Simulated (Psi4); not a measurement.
# C2H5AlO (SMILES [CH3][Al]1[CH2][O]1): B3LYP/6-31G(d) (spherical functions)

What is the vertical ionisation energy of C2H5AlO at B3LYP/6-31G* (spherical functions)? 

Program for the calculation: Psi4 1.11.

1 further run of the same task is left out (set aside as unsound or not needed).

## 1. The structure to begin with

The species is C2H5AlO (9 atoms), meant as a singlet with charge 0. SMILES: `[CH3][Al]1[CH2][O]1`. The coordinates come from a PBE0-D4/def2-TZVP relaxation.

Bond lengths: C1–Al2 1.934 Å, Al2–C3 1.883 Å, Al2–O4 1.707 Å, C3–O4 1.488 Å, C1–H5 1.093 Å, C1–H6 1.091 Å, C1–H7 1.094 Å, C3–H8 1.091 Å, C3–H9 1.091 Å. Some angles: C1–Al2–C3 171.7°, C1–Al2–O4 139.6°, C3–Al2–O4 48.7°, Al2–C3–O4 59.5°, Al2–O4–C3 71.8°, Al2–C1–H5 110.3°, Al2–C1–H6 112.2°, Al2–C1–H7 110.1°, Al2–C3–H8 123.8°, Al2–C3–H9 123.8°.

## 2. Energy and gradient at B3LYP/6-31G(d) (spherical functions)

Input file c2h5alo.dat:

```
memory 2200 MB

molecule {
  0 1
  C     -1.26781726     2.49481643    -2.04373880
  Al     0.09694295    -0.14494199     0.08352589
  C      1.28255712    -2.41922738     2.54980746
  O      1.49156083    -3.04151420    -0.18500419
  H      0.07502213     2.97631865    -3.53775628
  H     -1.70113146     4.20653035    -0.97793327
  H     -3.00693221     1.84588448    -2.95194118
  H      0.07275446    -3.74260259     3.56723601
  H      3.12409523    -2.26275806     3.46349004
  units au
  symmetry c1
  no_reorient
  no_com
}

set {
  basis                6-31G*
  puream               true
  e_convergence        1e-09
  d_convergence        1e-08
  scf_type             pk
  dft_radial_points    99
  dft_spherical_points 590
}

result, w = gradient("b3lyp", return_wfn=True)
oeprop(w, "QUADRUPOLE", "LOWDIN_CHARGES", "DIPOLE")
```

Started as:

```
$ psi4 -n 1 c2h5alo.dat c2h5alo.out
```

c2h5alo.out:

```text
[...]
  Running in c1 symmetry.
[...]
  Nuclear repulsion =  145.500629799739670
[...]
  Multiplicity = 1
[...]
  Nalpha       = 19
  Nbeta        = 19
[...]
    Number of basis functions: 70
[...]
   @RKS iter   1:  -396.34364438045759   -2.38606e-01   1.42253e-02 DIIS/ADIIS
[...]
   @RKS iter  12:  -396.84997924239866   -1.12550e-11   8.64182e-09 DIIS
[...]
    Orbital Energies [Eh]
    ---------------------
    Doubly Occupied:
       1A    -56.026838     2A    -19.101390     3A    -10.190108
       4A    -10.177386     5A     -4.127786     6A     -2.684339
       7A     -2.679148     8A     -2.676662     9A     -0.948093
      10A     -0.702386    11A     -0.611305    12A     -0.421081
      13A     -0.418768    14A     -0.416115    15A     -0.409079
      16A     -0.376220    17A     -0.320964    18A     -0.254495
      19A     -0.212877
[...]
  @RKS Final Energy:  -396.84997924239866
   => Energetics <=
    Nuclear Repulsion Energy =            145.5006297997396700
    One-Electron Energy =                -836.0268552628664338
    Two-Electron Energy =                 326.0230886447945409
    DFT Exchange-Correlation Energy =     -32.3468424240663737
    Empirical Dispersion Energy =           0.0000000000000000
    VV10 Nonlocal Energy =                  0.0000000000000000
    Total Energy =                       -396.8499792423986605
[...]
  -Total Gradient:
     Atom            X                  Y                   Z
    ------   -----------------  -----------------  -----------------
       1        0.000595593663    -0.001050645686     0.001648627004
       2        0.004811225019    -0.010055461378     0.000943417872
       3       -0.001346422595     0.002174040552    -0.008413953094
       4       -0.004455399347     0.009605584619     0.005895874869
       5       -0.000891465275    -0.000968837470     0.001764931602
       6        0.000457647590    -0.001812655593    -0.000893308048
       7        0.001828619155     0.000120794297     0.001246610628
       8        0.000575035413     0.001511336929    -0.001131317676
       9       -0.001561090566     0.000444887757    -0.001047576609
[...]
 Multipole Moments:
 ------------------------------------------------------------------------------------
     Multipole            Electronic (a.u.)      Nuclear  (a.u.)        Total (a.u.)
 ------------------------------------------------------------------------------------
 L = 1.  Multiply by 2.5417464519 to convert [e a0] to [Debye]
 Dipole X            :        -12.3828619           11.8449923           -0.5378696
 Dipole Y            :         23.8381810          -22.7394523            1.0987287
 Dipole Z            :         -2.2916654            2.2053103           -0.0863550
 Magnitude           :                                                    1.2263628
 L = 2.  Multiply by 1.3450342976 to convert [e a0^2] to [Debye ang]
 Quadrupole XX       :        -80.9866486           59.1404652          -21.8461834
 Quadrupole XY       :         96.3244188          -93.8944872            2.4299315
[...]
```

Wall time 27 s (1 thread of AMD EPYC 7R43 (Zen 3), shared host); peak memory 1.1 GiB.

## 3. The doublet cation: the energy at UB3LYP/6-31G(d) (spherical functions)

Input file job.inp:

```
memory 2200 mb

molecule mol {
  1 2
  C     -0.670900     1.320200    -1.081500
  Al     0.051300    -0.076700     0.044200
  C      0.678700    -1.280200     1.349300
  O      0.789300    -1.609500    -0.097900
  H      0.039700     1.575000    -1.872100
  H     -0.900200     2.226000    -0.517500
  H     -1.591200     0.976800    -1.562100
  H      0.038500    -1.980500     1.887700
  H      1.653200    -1.197400     1.832800
  symmetry c1
  no_reorient
  no_com
}

set globals {
  reference uks
  puream true
  e_convergence 1e-09
  d_convergence 1e-08
  scf_type pk
  dft_radial_points 99
  dft_spherical_points 590
  maxiter 100
}

result, w = energy('b3lyp/6-31G*', return_wfn=True)
oeprop(w, 'MULLIKEN_CHARGES', 'QUADRUPOLE', 'DIPOLE', title='B3LYP')
```

Started as:

```
$ psi4 job.inp job.out -n 1
```

job.out:

```text
[...]
  Running in c1 symmetry.
[...]
  Nuclear repulsion =  145.500629802387095
[...]
  Multiplicity = 2
[...]
  Nalpha       = 19
  Nbeta        = 18
[...]
    Number of basis functions: 70
[...]
   @UKS iter   1:  -396.22189605878532   -1.16858e-01   1.13479e-02 ADIIS/DIIS
[...]
   @UKS iter  14:  -396.54371897424022   -2.21689e-12   6.53104e-09 DIIS
[...]
   @S^2 Observed:                7.539266878E-01
[...]
  @UKS Final Energy:  -396.54371897424022
   => Energetics <=
    Nuclear Repulsion Energy =            145.5006298023870954
    One-Electron Energy =                -826.2982172017366338
    Two-Electron Energy =                 316.3326261929208840
    DFT Exchange-Correlation Energy =     -32.0787577678115241
    Empirical Dispersion Energy =           0.0000000000000000
    VV10 Nonlocal Energy =                  0.0000000000000000
    Total Energy =                       -396.5437189742402211
[...]
 Multipole Moments:
 ------------------------------------------------------------------------------------
     Multipole            Electronic (a.u.)      Nuclear  (a.u.)        Total (a.u.)
 ------------------------------------------------------------------------------------
 L = 1.  Multiply by 2.5417464519 to convert [e a0] to [Debye]
 Dipole X            :        -11.7825468           11.8449923            0.0624455
 Dipole Y            :         22.7140343          -22.7394524           -0.0254181
 Dipole Z            :         -1.2708116            2.2053104            0.9344988
 Magnitude           :                                                    0.9369277
 L = 2.  Multiply by 1.3450342976 to convert [e a0^2] to [Debye ang]
 Quadrupole XX       :        -76.5950686           59.1404652          -17.4546034
 Quadrupole XY       :         93.3130914          -93.8944873           -0.5813959
[...]
  Mulliken Charges: (a.u.)
   Center  Symbol    Alpha    Beta     Spin     Total
       1     C     3.35650  3.34236  0.01414 -0.69886
       2    AL     6.12955  5.99451  0.13504  0.87594
       3     C     3.29353  2.82116  0.47237 -0.11469
       4     O     4.37589  3.99630  0.37959 -0.37219
       5     H     0.37303  0.37042  0.00261  0.25655
       6     H     0.37453  0.37549 -0.00096  0.24997
       7     H     0.37361  0.37233  0.00128  0.25406
       8     H     0.36168  0.36371 -0.00203  0.27461
       9     H     0.36168  0.36371 -0.00203  0.27460
   Total alpha = 19.00000, Total beta = 18.00000, Total charge =  1.00000
[...]
```

Wall time 46 s (1 thread of AMD EPYC 7R43 (Zen 3), shared host); peak memory 1.1 GiB.

## 4. Summary of results

At B3LYP/6-31G* (spherical functions):

| quantity | value |
| --- | --- |
| singlet C2H5AlO: total energy | -396.84998 Eh |
| singlet C2H5AlO: dipole moment | 3.12 D |
| singlet C2H5AlO: HOMO energy | -5.79 eV |
| singlet C2H5AlO: LUMO energy | -0.60 eV |
| singlet C2H5AlO: HOMO–LUMO gap | 5.19 eV |
| singlet C2H5AlO: largest force on an atom | 0.623 eV/Å |
| doublet cation: total energy | -396.54372 Eh |
| doublet cation: HOMO energy (highest over α and β) | -14.21 eV |
| doublet cation: LUMO energy (lowest over α and β) | -10.91 eV |
| doublet cation: ⟨S²⟩ | 0.754 |
| vertical ionisation energy (to the doublet cation) | 8.334 eV |

Removing an electron at fixed nuclei costs 8.33 eV (192 kcal/mol). The largest force (singlet C2H5AlO) is 0.62 eV/Å: the shape isn't a stationary point for this species at this level. −ε(HOMO) before ionisation, 5.79 eV, is 2.54 eV below this ionisation energy.
